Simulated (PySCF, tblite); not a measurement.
**C₇H₁₂SeSi: geometry, infrared bands and NMR shifts**

What infrared bands and NMR shifts should C₇H₁₂SeSi (`C1=C[Si@@]2(CC1)CC[Se]C2`) show?

Computed with tblite 0.8.0 and PySCF 2.14.0, with density-fitted response routines of our own, on a single molecule in the gas phase. Atoms count from 0, in the outputs and in this text.

## (1) The molecule as given

21 atoms, charge 0, multiplicity 1; geometry from: force field or distance geometry start.

Bonds of the start (Å): C0–C1 1.34, C1–Si2 1.79, Si2–C3 1.86, C3–C4 1.54, Si2–C5 1.87, C5–C6 1.52, C6–Se7 1.97, Se7–C8 1.94, C4–C0 1.51, C8–Si2 1.85, C0–H9 1.08, C1–H10 1.09, C3–H11 1.10, C3–H12 1.12, C4–H13 1.12, C4–H14 1.11, C5–H15 1.10, C5–H16 1.11, C6–H17 1.11, C6–H18 1.11, C8–H19 1.11, C8–H20 1.12.

## (2) Geometry optimisation with GFN2-xTB

Job settings and geometry (Å):

```
{"job": {"kind": "relax", "xc": "GFN2-xTB", "basis": "xTB"}, "charge": 0, "multiplicity": 1}
C      2.323600    -0.885600     0.454500
C      1.085800    -1.250500     0.803700
Si    -0.134100    -0.071000     0.244500
C      1.106100     1.121900    -0.452600
C      2.456900     0.380300    -0.350700
C     -1.336500    -0.752600    -1.008500
C     -2.667900    -0.065300    -0.754900
Se    -3.022100     0.007900     1.180300
C     -1.222900     0.635000     1.565400
H      3.174100    -1.494800     0.702900
H      0.872500    -2.165100     1.364200
H      0.854700     1.376800    -1.491600
H      1.118100     2.032800     0.192200
H      2.808800     0.110200    -1.381000
H      3.217300     1.048400     0.112800
H     -0.978200    -0.555600    -2.026800
H     -1.431400    -1.842700    -0.841200
H     -3.483600    -0.630500    -1.261600
H     -2.645000     0.972200    -1.143200
H     -0.895200     0.292600     2.571600
H     -1.209900     1.752600     1.519500
```

Started as:

```console
$ OMP_NUM_THREADS=1 python probes_run.py task.json out
```

The driver reads the jobs from task.json and runs them one after another.

Standard output:

```text
step      E/eV     max force
  0    -705.92061    2.711
  1    -706.08112    0.777
  2    -706.12689    0.612
  3    -706.17058    0.545
  4    -706.21972    0.392
  5    -706.26228    0.374
  6    -706.28147    0.243
  7    -706.29166    0.195
  8    -706.29934    0.206
  9    -706.30592    0.199
 10    -706.31066    0.148
 11    -706.31401    0.116
 12    -706.31702    0.133
 13    -706.32010    0.137
 14    -706.32276    0.124
 15    -706.32478    0.110
 16    -706.32647    0.133
 17    -706.32794    0.106
 18    -706.32896    0.088
 19    -706.32945    0.058
 20    -706.32969    0.037
 21    -706.32986    0.032
 22    -706.33002    0.031
 23    -706.33016    0.033
 24    -706.33026    0.021
 25    -706.33034    0.021
 26    -706.33040    0.018
 27    -706.33047    0.022
 28    -706.33052    0.016
 29    -706.33056    0.018
 30    -706.33060    0.015
 31    -706.33064    0.019
 32    -706.33070    0.028
 33    -706.33076    0.029
 34    -706.33082    0.020
 35    -706.33088    0.018
 36    -706.33094    0.022
 37    -706.33100    0.033
 38    -706.33107    0.034
 39    -706.33112    0.022
 40    -706.33115    0.012
 41    -706.33118    0.015
 42    -706.33121    0.020
 43    -706.33124    0.016
 44    -706.33125    0.009
```

Along the way: (not every step is listed)

```csv
step,energy from step 0 (eV),largest force (eV/Å)
0,0.0000,2.7107
1,-0.1605,0.7773
2,-0.2063,0.6123
3,-0.2500,0.5446
4,-0.2991,0.3924
5,-0.3417,0.3742
6,-0.3609,0.2432
7,-0.3710,0.1946
8,-0.3787,0.2058
11,-0.3934,0.1159
14,-0.4022,0.1239
17,-0.4073,0.1057
20,-0.4091,0.0369
23,-0.4095,0.0328
26,-0.4098,0.0179
29,-0.4099,0.0177
32,-0.4101,0.0282
35,-0.4103,0.0182
38,-0.4105,0.0340
39,-0.4105,0.0219
40,-0.4105,0.0117
41,-0.4106,0.0151
42,-0.4106,0.0200
43,-0.4106,0.0158
44,-0.4106,0.0086
```

Distances of close pairs at the start and the end, largest changes first:

```csv
bond,before (Å),after (Å),change (Å)
C1–Si2,1.787,1.873,+0.087
Si2–C8,1.852,1.915,+0.063
Si2–C3,1.857,1.908,+0.052
Si2–C5,1.866,1.914,+0.049
C8–H20,1.119,1.089,-0.029
C4–H13,1.122,1.094,-0.028
C3–H12,1.116,1.088,-0.028
C8–H19,1.112,1.087,-0.025
```

The final coordinates are the input of the step that follows.

## (3) Vibrational analysis with GFN2-xTB

Job settings and geometry (Å):

```
{"job": {"kind": "ir", "xc": "GFN2-xTB", "basis": "xTB"}, "charge": 0, "multiplicity": 1}
C      2.371628    -0.878664     0.454411
C      1.164666    -1.283591     0.828793
Si    -0.135110    -0.077796     0.223811
C      1.183415     1.130924    -0.441209
C      2.513685     0.371681    -0.352055
C     -1.407268    -0.766320    -1.030048
C     -2.732906    -0.074462    -0.774347
Se    -3.082218    -0.011090     1.162002
C     -1.283994     0.655518     1.569092
H      3.280495    -1.419794     0.683823
H      1.016492    -2.187410     1.395185
H      1.002117     1.462311    -1.460459
H      1.231302     2.026592     0.175257
H      2.858185     0.090367    -1.351564
H      3.296914     0.998943     0.081078
H     -1.114837    -0.626687    -2.070695
H     -1.524558    -1.838711    -0.870517
H     -3.579840    -0.586127    -1.233882
H     -2.713538     0.960256    -1.124243
H     -1.037093     0.326553     2.575500
H     -1.316459     1.744451     1.559596
```

Standard output:

```text
mode    cm-1     km/mol
  1      34.2      1.13
  2      35.8      0.24
  3     108.2      0.02
  4     138.5      4.59
  5     166.9      0.45
  6     192.7      0.23
  7     212.2      2.95
  8     335.4      7.62
  9     342.1      0.38
 10     449.7     26.94
 11     548.7     18.39
 12     577.7     19.50
 13     624.9      7.79
 14     639.8      9.78
 15     677.3     43.42
 16     687.9     13.81
 17     710.6     35.33
 18     729.4     33.34
 19     764.9     51.41
 20     804.5    150.21
 21     833.2     80.96
 22     862.9     14.54
 23     908.9      4.63
 24     930.1      9.37
 25     944.1      5.90
 26     995.4     25.01
 27    1033.1      4.37
 28    1060.4      9.92
 29    1067.6     22.44
 30    1101.9     11.36
 31    1115.2     16.01
 32    1128.1      4.04
 33    1140.3      0.36
 34    1192.4      8.08
 35    1228.5     31.02
 36    1236.4      6.84
 37    1264.4      9.95
 38    1297.8      2.10
 39    1320.9      0.70
 40    1419.2      6.20
 41    1443.1      2.47
 42    1460.9      2.56
 43    1465.2      2.61
 44    1486.3      8.61
 45    1654.9     65.32
 46    2935.0     21.92
 47    2943.0     18.29
 48    2964.5     47.78
 49    2965.2     16.17
 50    2970.1     25.78
 51    2980.1     37.11
 52    2991.1      8.99
 53    3001.8     22.92
 54    3004.1     33.17
 55    3021.6     23.04
 56    3045.2     65.69
 57    3098.8     27.55
```

The strongest bands and the atoms that carry them (share of the mass-weighted mode):

```csv
cm⁻¹,km/mol,atoms
677,43.4,"C8 21 %, H20 15 %, C1 10 %"
765,51.4,"C5 22 %, Si2 22 %, H15 17 %, C3 11 %"
804,150.2,"Si2 32 %, C3 23 %"
833,81.0,"C1 32 %, Si2 28 %, H10 15 %"
1655,65.3,"C0 54 %, C1 41 %"
2964,47.8,"H14 54 %, H13 24 %, H20 15 %"
2980,37.1,"H15 61 %, H16 28 %"
3045,65.7,H9 90 %
```

## (4) Nuclear shieldings: PBE0/pcSseg-1

The job, as its differences from that of step 3:

```diff
@@ -1,2 +1,2 @@
-{"job": {"kind": "ir", "xc": "GFN2-xTB", "basis": "xTB"}, "charge": 0, "multiplicity": 1}
+{"job": {"kind": "nmr", "xc": "PBE0", "basis": "pcSseg-1"}, "charge": 0, "multiplicity": 1}
 C      2.371628    -0.878664     0.454411
```

With the program's defaults for keys left out, this is: GIAO PBE0/pcSseg-1 NMR shielding, non-relativistic, gas phase.

Standard output:

```text
coarse grid: 79672 points
cycle   1  E = -2963.9096367695  dE =  7.211e-02  |g| = 8.141e-01  |ddm| = 4.380e+00
cycle   2  E = -2963.8977806696  dE =  1.186e-02  |g| = 6.684e-01  |ddm| = 9.163e-01
cycle   3  E = -2963.9771373242  dE = -7.936e-02  |g| = 1.625e-01  |ddm| = 6.537e-01
cycle   4  E = -2963.9833769873  dE = -6.240e-03  |g| = 5.423e-02  |ddm| = 2.156e-01
cycle   5  E = -2963.9841384196  dE = -7.614e-04  |g| = 1.451e-02  |ddm| = 6.285e-02
cycle   6  E = -2963.9841906773  dE = -5.226e-05  |g| = 3.390e-03  |ddm| = 1.686e-02
cycle   7  E = -2963.9841934762  dE = -2.799e-06  |g| = 1.160e-03  |ddm| = 4.492e-03
final grid: 167920 points
cycle   8  E = -2963.9841791328  dE =  2.142e-07  |g| = 1.637e-03  |ddm| = 3.526e-03
cycle   9  E = -2963.9841782657  dE =  8.671e-07  |g| = 2.462e-03  |ddm| = 3.469e-03
cycle  10  E = -2963.9841797567  dE = -1.491e-06  |g| = 2.215e-04  |ddm| = 2.138e-03
cycle  11  E = -2963.9841797688  dE = -1.206e-08  |g| = 2.994e-05  |ddm| = 2.083e-04
cycle  12  E = -2963.9841797690  dE = -2.228e-10  |g| = 7.872e-06  |ddm| = 3.298e-05
converged SCF energy = -2963.9841797690

GIAO shielding tensors (ppm)
atom      isotropic    diamagn.    paramagn.     s11        s22        s33       span
  0 C       23.124     254.825    -231.702    -97.403     24.272    142.502    239.905
  1 C       53.252     260.823    -207.572    -55.864     50.225    165.395    221.259
  2 Si     300.847     879.237    -578.390    266.758    296.187    339.596     72.838
  3 C      177.316     254.851     -77.536    166.211    175.461    190.275     24.064
  4 C      149.665     247.597     -97.932    130.199    149.058    169.739     39.541
  5 C      164.633     253.011     -88.378    146.991    162.966    183.941     36.950
  6 C      150.820     246.427     -95.606    117.721    163.786    170.954     53.233
  7 Se    1524.375    2996.683   -1472.308   1079.996   1425.871   2067.259    987.263
  8 C      172.932     252.459     -79.527    151.411    174.616    192.768     41.356
  9 H       24.633      29.563      -4.930     23.029     24.017     26.853      3.824
 10 H       25.501      31.405      -5.904     24.178     24.727     27.598      3.421
 11 H       30.801      32.380      -1.579     25.645     29.728     37.029     11.385
 12 H       30.978      32.216      -1.238     25.060     30.196     37.678     12.618
 13 H       29.125      29.399      -0.275     24.167     27.377     35.830     11.662
 14 H       28.959      28.770       0.190     23.433     27.411     36.034     12.600
 15 H       30.365      31.751      -1.386     25.019     28.142     37.934     12.915
 16 H       30.402      31.047      -0.645     25.953     28.345     36.908     10.955
 17 H       28.972      28.110       0.863     22.289     26.603     38.026     15.737
 18 H       28.889      29.278      -0.390     22.419     27.568     36.678     14.259
 19 H       29.990      30.368      -0.377     24.231     27.869     37.870     13.639
 20 H       29.700      30.488      -0.788     22.261     28.262     38.577     16.317
```

Run time: 1.9 min. Hardware: 1 thread of Arm Neoverse N1, shared host; peak memory 1.1 GiB.

Shifts follow as δ = σ(reference) − σ, with reference shieldings (ppm) from runs at the same level and on the same kind of geometry: ¹H TMS 31.72, ¹³C TMS 186.9, ²⁹Si TMS 349.2, ⁷⁷Se Me2Se 1758. The references are single molecules in the gas phase.

```csv
atoms,environment,σ (ppm),δ (ppm)
C0,alkene CH,23.1,163.8
C1,alkene CH,53.3,133.7
C4,allylic sp3 CH2,149.7,37.3
C6,sp3 CH2 bonded to Se,150.8,36.1
C5,sp3 CH2 bonded to Si,164.6,22.3
C8,sp3 CH2 bonded to Se and Si,172.9,14.0
C3,sp3 CH2 bonded to Si,177.3,9.6
H9,hydrogen on an alkene CH,24.63,7.08
H10,hydrogen on an alkene CH,25.50,6.22
H18,hydrogen on an sp3 CH2 bonded to Se,28.89,2.83
H14,hydrogen on an allylic sp3 CH2,28.96,2.76
H17,hydrogen on an sp3 CH2 bonded to Se,28.97,2.74
H13,hydrogen on an allylic sp3 CH2,29.12,2.59
H20,hydrogen on an sp3 CH2 bonded to Se and Si,29.70,2.02
H19,hydrogen on an sp3 CH2 bonded to Se and Si,29.99,1.73
H15,hydrogen on an sp3 CH2 bonded to Si,30.37,1.35
H16,hydrogen on an sp3 CH2 bonded to Si,30.40,1.31
H11,hydrogen on an sp3 CH2 bonded to Si,30.80,0.92
H12,hydrogen on an sp3 CH2 bonded to Si,30.98,0.74
Si2,"silicon bonded to 4 C, in a 5-membered ring",300.8,48.3
Se7,"selenium bonded to 2 C, in a 5-membered ring",1524,234
```

Charges from the same density, by scheme (e):

```csv
atoms,Mulliken,IAO,Hirshfeld,ESP fit
C0,-0.14,-0.11,-0.03,0.12
C1,-0.44,-0.46,-0.16,-0.72
Si2,1.22,1.03,0.39,0.74
C3,-0.59,-0.55,-0.16,-0.09
C4,-0.18,-0.26,-0.07,-0.19
C5,-0.53,-0.55,-0.17,-0.31
C6,-0.28,-0.36,-0.09,-0.34
Se7,-0.13,0.11,0.01,-0.14
C8,-0.61,-0.67,-0.19,-0.52
```

Mayer bond orders: C0–C1 1.90, C1–Si2 0.91, Si2–C3 0.87, C3–C4 1.03, Si2–C5 0.89, C5–C6 1.02, C6–Se7 1.01, Se7–C8 1.02, C4–C0 1.04, C8–Si2 0.83.

Ring of atoms C0, C1, Si2, C3, C4: NICS(0) -2.3, NICS(1) -3.2, NICS(1)zz -2.6 ppm (means of both faces).

Ring of atoms Si2, C5, C6, Se7, C8: NICS(0) -6.0, NICS(1) -3.8, NICS(1)zz -1.3 ppm (means of both faces).

## (5) Summary of results

| quantity | value |
| --- | --- |
| strongest single infrared mode (GFN2-xTB) | 804 cm⁻¹, 150 km/mol |
| zero-point energy (GFN2-xTB) | 106.2 kcal/mol |
| ¹³C shifts against TMS (PBE0/pcSseg-1) | 163.8, 133.7, 37.3, 36.1, 22.3, 14.0, 9.6 ppm |
| ¹H shifts against TMS (PBE0/pcSseg-1) | 7.08, 6.22, 2.83, 2.76, 2.74, 2.59, 2.02, 1.73, 1.35, 1.31, 0.92, 0.74 ppm |
| ²⁹Si shifts against TMS (PBE0/pcSseg-1) | 48.3 ppm |
| ⁷⁷Se shifts against Me2Se (PBE0/pcSseg-1) | 234 ppm |

In words: Relaxing lowered the energy by 0.411 eV in 44 steps; the close pair that moved most is C1–Si2, from 1.787 to 1.873 Å. All 57 modes are real, so the xTB geometry is a minimum. The strongest single mode, at 804 cm⁻¹, is spread over many atoms; the largest shares are those of Si2, C3. GFN2-xTB is a fitted tight-binding method: band positions and strengths are rough. Its intensities can rank the bands wrongly. At PBE0/pcSseg-1: The widest tensor belongs to Se7: span 987 ppm, with a paramagnetic part of -1472 ppm. Spin-orbit coupling is left out, which matters for shieldings and couplings at and beside the heavy atoms.
